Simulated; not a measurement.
# Si on a two-dimensional sheet of AlN of the honeycomb type: a line through an energy map, part 2 of 4

How does the energy of Si on a two-dimensional sheet of AlN of the honeycomb type (8 atoms of substrate and one adsorbate in a 2 × 2 cell) vary with height of Si9 above the plane of Al1, at position of Si9 along the long diagonal of the hexagonal surface cell, from above Al1 = 1.8 Å?

DFT PBE+D3(BJ), scalar-relativistic, plane waves, PAW.

## 4. The run at (1.8 Å, 1.75 Å)

Contents of input.yaml:

```yaml
crystal:
  lattice:
    - [6.242170092, 0.0, 0.0]
    - [-3.121085046, 5.4058778744, 0.0]
    - [0.0, 0.0, 17.0]
  atoms:
    - { symbol: Al, position: [0.1666666667, 0.3333333333, 0.2352941176] }
    - { symbol: Al, position: [0.1666666667, 0.8333333333, 0.2352941176] }
    - { symbol: Al, position: [0.6666666667, 0.3333333333, 0.2352941176] }
    - { symbol: Al, position: [0.6666666667, 0.8333333333, 0.2352941176] }
    - { symbol: "N", position: [0.3333333333, 0.1666666667, 0.2352941176] }
    - { symbol: "N", position: [0.3333333333, 0.6666666667, 0.2352941176] }
    - { symbol: "N", position: [0.8333333333, 0.1666666667, 0.2352941176] }
    - { symbol: "N", position: [0.8333333333, 0.6666666667, 0.2352941176] }
    - { symbol: Si, position: [0.3333333333, 0.1666666667, 0.3382352941], spin: 2.0 }
basis:
  ecutwfc: 420
kpoints:
  mp_grid: { grid: [6, 6, 1] }
hamiltonian:
  xc: pbe
  pseudopotentials: { kind: paw, paw: { folder: soft_1 } }
  dispersion: d3bj
scf:
  occupations: { method: gaussian, width: 0.05 }
output:
  forces: true
  eigenvalues: true
  populations: true
magnetization:
  spin_polarized: true
efield:
  axis: 3
  dipole_correction: true
  ramp_width: 0.04
```

On the command line:

```console
$ dft run input.yaml --threads 1 --pin off --max-ram 3072MiB --backend cpu --events-out ev --progress --plain --runs-dir out
```

Output:

```text
Warning: RAYON_NUM_THREADS=1 ignored (pool sized by the plan → 1); use --threads N
Engine: dft, aarch64-unknown-linux-gnu
Pseudopotentials: kind: paw
Pseudopotential: Al, paw, valence charge 3, recommended cutoff 420 eV (normal), <dir>
Pseudopotential: N, paw, valence charge 5, recommended cutoff 420 eV (normal), <dir>
Pseudopotential: Si, paw, valence charge 4, recommended cutoff 420 eV (normal), <dir>
Functional definition: PBE
  parameter kappa = 0.804
  parameter beta = 0.06672455060314922
  exchange = pbe_x(kappa = kappa, mu = beta*pi^2/3)
  correlation = pbe_c(beta = beta)
Crystal: 9 atoms, lattice volume = 573.655 Å³
Basis set: ecut = 420 eV, 11325 PW (Γ), exchange–correlation on 90×90×240 points (8 copies of the dense FFT grid, shifted against one another)
Bands: 28, of which v1, the nominal top of the filled ones, is band 18 counted from 1 (17 counted from 0)
Symmetry: 6 space group operations
k-points: 7 of 36 (time reversal used)
Non-local potential: Al, projectors of the file, l = 0: 2, l = 1: 2, l = 2: 1
Non-local potential: N, projectors of the file, l = 0: 2, l = 1: 2, l = 2: 1
Non-local potential: Si, projectors of the file, l = 0: 2, l = 1: 2, l = 2: 1
PAW form: soft (Blöchl's): semilocal exchange-correlation on the pseudo side does not see the compensation charge
PAW one-centre angular grid: Al, 110 points (default); XC on 64 Gauss nodes
PAW one-centre angular grid: N, 110 points (default); XC on 64 Gauss nodes
PAW one-centre angular grid: Si, 110 points (default); XC on 64 Gauss nodes
Initial density: superposition of atomic densities (neutral atoms: chi_scale 0, normalization atom)
Starting moments: Σ|m| = 2 μB on 1 of 9 sites
Initial wavefunctions: pseudopotential atomic-orbital guess
Functional: x = pbe(κ = 0.804, μ = 0.2195149727645171), c = pbe(β = 0.06672455060314922)
SCF iter   1: F=—  HF=-4340.852158 eV  |F-HF|=—  |Δ(HF+E_count)|=         —  Δρ=4.10e-2 (↑4.10e-2 ↓3.94e-2)  dr2=5.05e1  dr2_m=1.19e-1  M=2.000 μB ∫|m|=2.013 μB  β_m=0.30  ethr=3.10e-3  p=-0.000 e·Å  D=-8.45e-7 V/Å  ΔV_dip=0.00 eV  dr2_dipole=1.43e-4  V_vac-E_F(+/−)=6.54/6.54 eV  ⟨swp⟩=9.1  Hψ=2518  notcnv=0  defer=3
efield: sawtooth ramp at fractional position 0.7668 (placed from the atoms, in the widest stretch of the axis that holds none; the zero of the levels goes with the place), width 0.0400; the density the first Hamiltonian is built on has a dipole p = -0.000 e·Å; the dipole correction subtracts the counter field D = -8.45e-7 V/Å, which shifts the + side's vacuum level by +0.00 eV against the − side's; the planar-averaged density in the ramp window peaks in size at 1.7e-6 e/Å³
preconditioner: auto → Resta (q_TF=auto, 1.720 Å⁻¹)  ε∞=1.6  [insulator: Δε(μ)=0.910 eV  Ē_g=10.571 eV  σ=0.050 eV  W_gap=1.00  n_scr=50 (ndim 8)  ℏωp=8.2 eV  f_vac=0.637  D(μ)=0.00/eV (n_scr^D=0)  ε∞_Penn≈1.6  vacuum switching on, ρ_ref=8.1e-3 e/Å³]
spin=Collinear: Resta preconditioning applied to the charge; magnetization (m = ρ↑ − ρ↓) channel mixes plain (no charge-response kernel on spin).
SCF iter   2: F=—  HF=-4327.308274 eV  |F-HF|=—  |Δ(HF+E_count)|=    1.35e1  Δρ=1.20e-2 (↑1.20e-2 ↓1.20e-2)  dr2=4.30e0  dr2_m=6.09e-2  M=2.000 μB ∫|m|=2.014 μB  β_m=0.30  ethr=3.10e-3  p=-0.016 e·Å  D=-5.15e-3 V/Å  ΔV_dip=0.09 eV  dr2_dipole=6.23e-2  V_vac-E_F(+/−)=5.17/5.08 eV  ⟨swp⟩=3.9  Hψ=1166  notcnv=0  defer=45  κ⁻¹=1.0e0(r=1)
SCF iter   3: F=—  HF=-4326.330166 eV  |F-HF|=—  |Δ(HF+E_count)|=   9.78e-1  Δρ=8.72e-3 (↑7.83e-3 ↓8.72e-3)  dr2=8.52e-1  dr2_m=3.65e-2  M=2.000 μB ∫|m|=2.015 μB  β_m=0.30  ethr=3.10e-3  p=-0.184 e·Å  D=-5.81e-2 V/Å  ΔV_dip=0.99 eV  dr2_dipole=7.44e-3  V_vac-E_F(+/−)=4.77/3.78 eV  ⟨swp⟩=2.9  Hψ=876  notcnv=0  defer=46  κ⁻¹=1.4e-2(r=2)
SCF iter   4: F=—  HF=-4326.178677 eV  |F-HF|=—  |Δ(HF+E_count)|=   1.51e-1  Δρ=3.54e-3 (↑3.34e-3 ↓3.54e-3)  dr2=1.39e-1  dr2_m=2.25e-2  M=2.000 μB ∫|m|=2.017 μB  β_m=0.30  ethr=2.37e-3  p=-0.284 e·Å  D=-8.97e-2 V/Å  ΔV_dip=1.52 eV  dr2_dipole=4.31e-4  V_vac-E_F(+/−)=4.56/3.04 eV  ⟨swp⟩=3.0  Hψ=719  notcnv=0  defer=55  κ⁻¹=1.4e-3(r=3)
SCF iter   5: F=—  HF=-4326.188431 eV  |F-HF|=—  |Δ(HF+E_count)|=   9.75e-3  Δρ=1.70e-3 (↑1.70e-3 ↓1.69e-3)  dr2=7.50e-3  dr2_m=1.33e-2  M=2.000 μB ∫|m|=2.021 μB  β_m=0.30  ethr=3.87e-4  p=-0.297 e·Å  D=-9.38e-2 V/Å  ΔV_dip=1.59 eV  dr2_dipole=7.93e-6  V_vac-E_F(+/−)=4.37/2.78 eV  ⟨swp⟩=4.1  Hψ=701  notcnv=0  defer=55  κ⁻¹=3.4e-4(r=4)
SCF iter   6: F=—  HF=-4326.203283 eV  |F-HF|=—  |Δ(HF+E_count)|=   1.49e-2  Δρ=1.34e-3 (↑1.34e-3 ↓1.18e-3)  dr2=1.39e-3  dr2_m=8.00e-3  M=2.000 μB ∫|m|=2.026 μB  β_m=1.20  ethr=2.08e-5  p=-0.297 e·Å  D=-9.35e-2 V/Å  ΔV_dip=1.59 eV  dr2_dipole=1.23e-5  V_vac-E_F(+/−)=4.39/2.80 eV  ⟨swp⟩=2.4  Hψ=758  notcnv=0  defer=53
Mixer restart at iter 6: flushing history
spin-set hold released at iteration 6 (site moments contracting): the magnetisation degrees of freedom join the quasi-Newton model from the next iteration; the mixer history was flushed
SCF iter   7: F=—  HF=-4326.228236 eV  |F-HF|=—  |Δ(HF+E_count)|=   2.50e-2  Δρ=3.37e-4 (↑3.37e-4 ↓3.19e-4)  dr2=9.90e-4  dr2_m=3.08e-4  M=2.000 μB ∫|m|=2.049 μB  β_m=1.20  ethr=3.85e-6  p=-0.298 e·Å  D=-9.41e-2 V/Å  ΔV_dip=1.60 eV  dr2_dipole=2.27e-6  V_vac-E_F(+/−)=4.38/2.78 eV  ⟨swp⟩=3.1  Hψ=884  notcnv=0  defer=53  κ⁻¹=1.0e0(r=1)
density mixer auto → broyden: gapped, with many states about μ (density of states about μ 0.33 of a free-electron gas's, 50 screened modes)
SCF iter   8: F=—  HF=-4326.228689 eV  |F-HF|=—  |Δ(HF+E_count)|=   4.53e-4  Δρ=1.61e-4 (↑1.55e-4 ↓1.61e-4)  dr2=4.29e-4  dr2_m=6.26e-6  M=2.000 μB ∫|m|=2.053 μB  β_m=1.20  ethr=2.75e-6  p=-0.298 e·Å  D=-9.38e-2 V/Å  ΔV_dip=1.60 eV  dr2_dipole=7.45e-9  V_vac-E_F(+/−)=4.38/2.78 eV  ⟨swp⟩=2.1  Hψ=601  notcnv=0  defer=53  κ⁻¹=5.4e-2(r=2)
SCF iter   9: F=—  HF=-4326.228655 eV  |F-HF|=—  |Δ(HF+E_count)|=   3.43e-5  Δρ=8.83e-5 (↑8.41e-5 ↓8.83e-5)  dr2=1.24e-4  dr2_m=1.86e-6  M=2.000 μB ∫|m|=2.055 μB  β_m=1.20  ethr=1.19e-6  p=-0.297 e·Å  D=-9.38e-2 V/Å  ΔV_dip=1.59 eV  dr2_dipole=1.53e-6  V_vac-E_F(+/−)=4.38/2.78 eV  ⟨swp⟩=2.0  Hψ=517  notcnv=0  defer=53  κ⁻¹=8.0e-3(r=3)
SCF iter  10: F=—  HF=-4326.228713 eV  |F-HF|=—  |Δ(HF+E_count)|=   5.82e-5  Δρ=3.13e-5 (↑3.09e-5 ↓3.13e-5)  dr2=1.93e-5  dr2_m=3.20e-7  M=2.000 μB ∫|m|=2.054 μB  β_m=1.20  ethr=3.44e-7  p=-0.299 e·Å  D=-9.42e-2 V/Å  ΔV_dip=1.60 eV  dr2_dipole=1.38e-7  V_vac-E_F(+/−)=4.38/2.78 eV  ⟨swp⟩=2.0  Hψ=591  notcnv=0  defer=53  κ⁻¹=2.3e-3(r=4)
SCF iter  11: F=—  HF=-4326.228683 eV  |F-HF|=—  |Δ(HF+E_count)|=   3.01e-5  Δρ=9.33e-6 (↑8.84e-6 ↓9.33e-6)  dr2=2.72e-6  dr2_m=3.73e-8  M=2.000 μB ∫|m|=2.054 μB  β_m=1.20  ethr=5.37e-8  p=-0.299 e·Å  D=-9.44e-2 V/Å  ΔV_dip=1.60 eV  dr2_dipole=3.11e-8  V_vac-E_F(+/−)=4.38/2.78 eV  ⟨swp⟩=2.0  Hψ=630  notcnv=0  defer=53  κ⁻¹=3.1e-4(r=5)
SCF iter  12: F=—  HF=-4326.228685 eV  |F-HF|=—  |Δ(HF+E_count)|=   2.01e-6  Δρ=4.02e-6 (↑4.02e-6 ↓3.81e-6)  dr2=3.82e-7  dr2_m=1.17e-8  M=2.000 μB ∫|m|=2.054 μB  β_m=1.20  ethr=7.54e-9  p=-0.299 e·Å  D=-9.43e-2 V/Å  ΔV_dip=1.60 eV  dr2_dipole=5.90e-10  V_vac-E_F(+/−)=4.38/2.78 eV  ⟨swp⟩=2.6  Hψ=553  notcnv=0  defer=53  κ⁻¹=1.1e-4(r=6)
SCF iter  13: F=—  HF=-4326.228685 eV  |F-HF|=—  |Δ(HF+E_count)|=   6.38e-8  Δρ=1.93e-6 (↑1.93e-6 ↓1.82e-6)  dr2=6.86e-8  dr2_m=3.27e-10  M=2.000 μB ∫|m|=2.054 μB  β_m=1.20  ethr=2.78e-10  p=-0.299 e·Å  D=-9.43e-2 V/Å  ΔV_dip=1.60 eV  dr2_dipole=1.55e-9  V_vac-E_F(+/−)=4.38/2.78 eV  ⟨swp⟩=20.7  Hψ=2995  notcnv=0  κ⁻¹=4.7e-6(r=7)
SCF iter  14: F=-4326.228685 eV  HF=-4326.228685 eV  |F-HF|=1.13e-8  |Δ(HF+E_count)|=   1.35e-7  Δρ=7.42e-7 (↑7.01e-7 ↓7.42e-7)  dr2=1.06e-8  dr2_m=1.91e-10  M=2.000 μB ∫|m|=2.054 μB  ethr=1.91e-10  p=-0.299 e·Å  D=-9.44e-2 V/Å  ΔV_dip=1.60 eV  dr2_dipole=1.29e-13  V_vac-E_F(+/−)=4.38/2.78 eV  ⟨swp⟩=7.8  Hψ=1557  notcnv=0
SCF 1 converged in 14 iterations: F = -4326.228685 eV  dr2 = 1.06e-8
this state was not tested for a lower state beside it, because the mixer in use, unlike msr1, does not test its closes by its own steps (another_mixer; see scf.mixing.algorithm and scf.lower_state_search)
SCF converged after 14 iterations
Magnetization: 2.0000 μB (19.0000 up, 17.0000 down)
Absolute magnetization: 2.0570 μB (∫|ρ↑−ρ↓|, with the PAW one-centre terms)
Spin contamination: 0.0074 ħ² per cell (⟨S²⟩ above its minimum at these occupations)
Per-site moments (μB) at R_I (Å): [(0.010899701271685183, 0.7433082077310619), (0.010899701271685141, 0.7433082077310617), (0.010899701271685165, 0.7433082077310619), (0.00034036099744962545, 0.7433082077310619), (0.12287810405005474, 0.7218750002062501), (0.035523167895331165, 0.7433082077310619), (0.0355231678953311, 0.7433082077310619), (0.03552316789533107, 0.743308207731062), (0.1567048544888929, 0.7218750002062501)]
Free energy (F): -4326.228685 eV
Harris-Foulkes:  -4326.228685 eV  (|F-HF|=1.13e-8)
Internal energy: -4326.228685 eV  (E = F + TS)
E sigma→0 (E₀):  -4326.228685 eV
Fermi energy:    -1.332190 eV
Dipole field:    D = -0.094350 V/Å  (p = -0.299110 e·Å, saw-weighted, corrected)
Work function:   Φ+ = 4.3793 eV   Φ− = 2.7753 eV
Levels:          The Fermi level and band energies are counted from a zero that moves with the ramp; work functions are not
--- Per-component energies (eV) ---
  E_band       = -308.140314
  E_kinetic    = 660.388987
  E_local      = -8203.827621  (includes V_loc(G=0)·N_el)
  E_nonlocal   = 204.849209
  E_hartree    = 3799.339835
  E_xc         = -447.109922
  E_vxc        = -467.577302  (∫ρ·V_xc dr)
  E_paw        = -2903.405146  (= ΣΔE_a)
  E_vpaw       = -98.370351  (= ΣTr[D̂ρ^β])
  E_aug_tail   = 0.003520  (compensation charges beyond the density's cutoff)
  E_efield     = 0.014110  (sawtooth field / dipole correction)
  E_vefield    = -2.283351  (∫n·V_field dr)
  E_ewald      = 2564.518919
  E_disp       = -1.000576  (pairwise vdW)
  E_smearing   = -0.000000  (= −TS)
  E_closure    = 0.000000  (closes the sum)
  Σ components = -4326.228685   (vs F -4326.228685, Δ=0.00e0)
--- Forces (eV/Å), atoms counted from 1 ---
  atom   1  Al    -1.91339682     1.10470017     0.36711407
  atom   2  Al     0.00000000    -2.20940034     0.36711407
  atom   3  Al     1.91339682     1.10470017     0.36711407
  atom   4  Al     0.00000000    -0.00000000     0.24732486
  atom   5  N     -0.00000000     0.00000000    -3.56831168
  atom   6  N      0.16360997     0.09446026    -0.66102477
  atom   7  N     -0.00000000    -0.18892052    -0.66102477
  atom   8  N     -0.16360997     0.09446026    -0.66102477
  atom   9  Si     0.00000000     0.00000000     4.20270167
  max |Σ_I F_I| component: 1.72e-5 eV/Å
--- Band table (eV; the first three rows and the last of 14) ---
  k-point 0 ↑: bands = ["-19.5627", "-16.9649", "-16.0527", "-16.0527", "-9.8515", "-9.8515", "-9.8103", "-8.5273", "-6.1208", "-6.1208", "-5.4055", "-5.2518", "-5.1070", "-4.6561", "-4.6561", "-4.0595", "-4.0595", "-2.2610", "-2.2610", "-0.5513", "1.2184", "1.5481", "1.5481", "1.6682", "1.7181", "2.4541", "2.6119", "2.6119"]
  k-point 1 ↑: bands = ["-19.5489", "-16.9463", "-16.1343", "-16.0611", "-9.7983", "-9.7565", "-9.6639", "-8.3597", "-6.4221", "-6.1448", "-5.4093", "-5.3934", "-5.1975", "-4.8492", "-4.7076", "-4.2175", "-4.1119", "-2.1578", "-2.0975", "-0.3138", "1.3441", "1.4653", "1.7566", "1.7862", "1.8705", "2.4307", "2.7601", "2.7987"]
  k-point 2 ↑: bands = ["-19.5209", "-16.8920", "-16.3111", "-16.0775", "-9.7727", "-9.5440", "-9.1930", "-7.9705", "-6.9670", "-6.2875", "-5.8609", "-5.6375", "-5.3718", "-4.9122", "-4.7997", "-4.4702", "-4.2049", "-1.9638", "-1.8247", "0.2161", "1.1840", "1.6148", "1.9726", "2.0997", "2.2396", "2.5942", "3.1034", "3.1516"]
  k-point 6 ↓: bands = ["-19.2571", "-16.6180", "-16.6091", "-15.9700", "-9.1047", "-8.7738", "-8.6958", "-7.2461", "-7.2068", "-7.1538", "-5.7438", "-5.7100", "-5.2193", "-4.9171", "-4.9152", "-4.2640", "-3.8607", "-0.5627", "-0.4551", "1.1459", "1.3308", "1.3776", "2.2659", "2.2707", "3.2877", "3.5559", "3.5718", "3.6809"]
--- Löwdin populations: 9 sites ---
  site symbol       q [e]    m [muB]
     0     Al      1.9011     0.0964
     1     Al      1.9011     0.0964
     2     Al      1.9011     0.0964
     3     Al      1.8286     0.0018
     4      N      6.0151     0.1626
     5      N      6.0606     0.0529
     6      N      6.0606     0.0529
     7      N      6.0606     0.0529
     8     Si      3.8487     1.3198
  spilling = 0.011741 (of n_electrons = 36.000000)
```

It took 35 s on 1 thread of Arm Neoverse V2, shared host; peak memory 0.71 GiB.

Read from this run: gap on the mesh 0.72 eV; ionisation potential 4.74 eV (top face), 3.13 eV (bottom face); electron affinity 4.02 eV (top face), 2.42 eV (bottom face); dipole along +c -0.299 e·Å per cell.

(Part 2 of 4 ends here.)
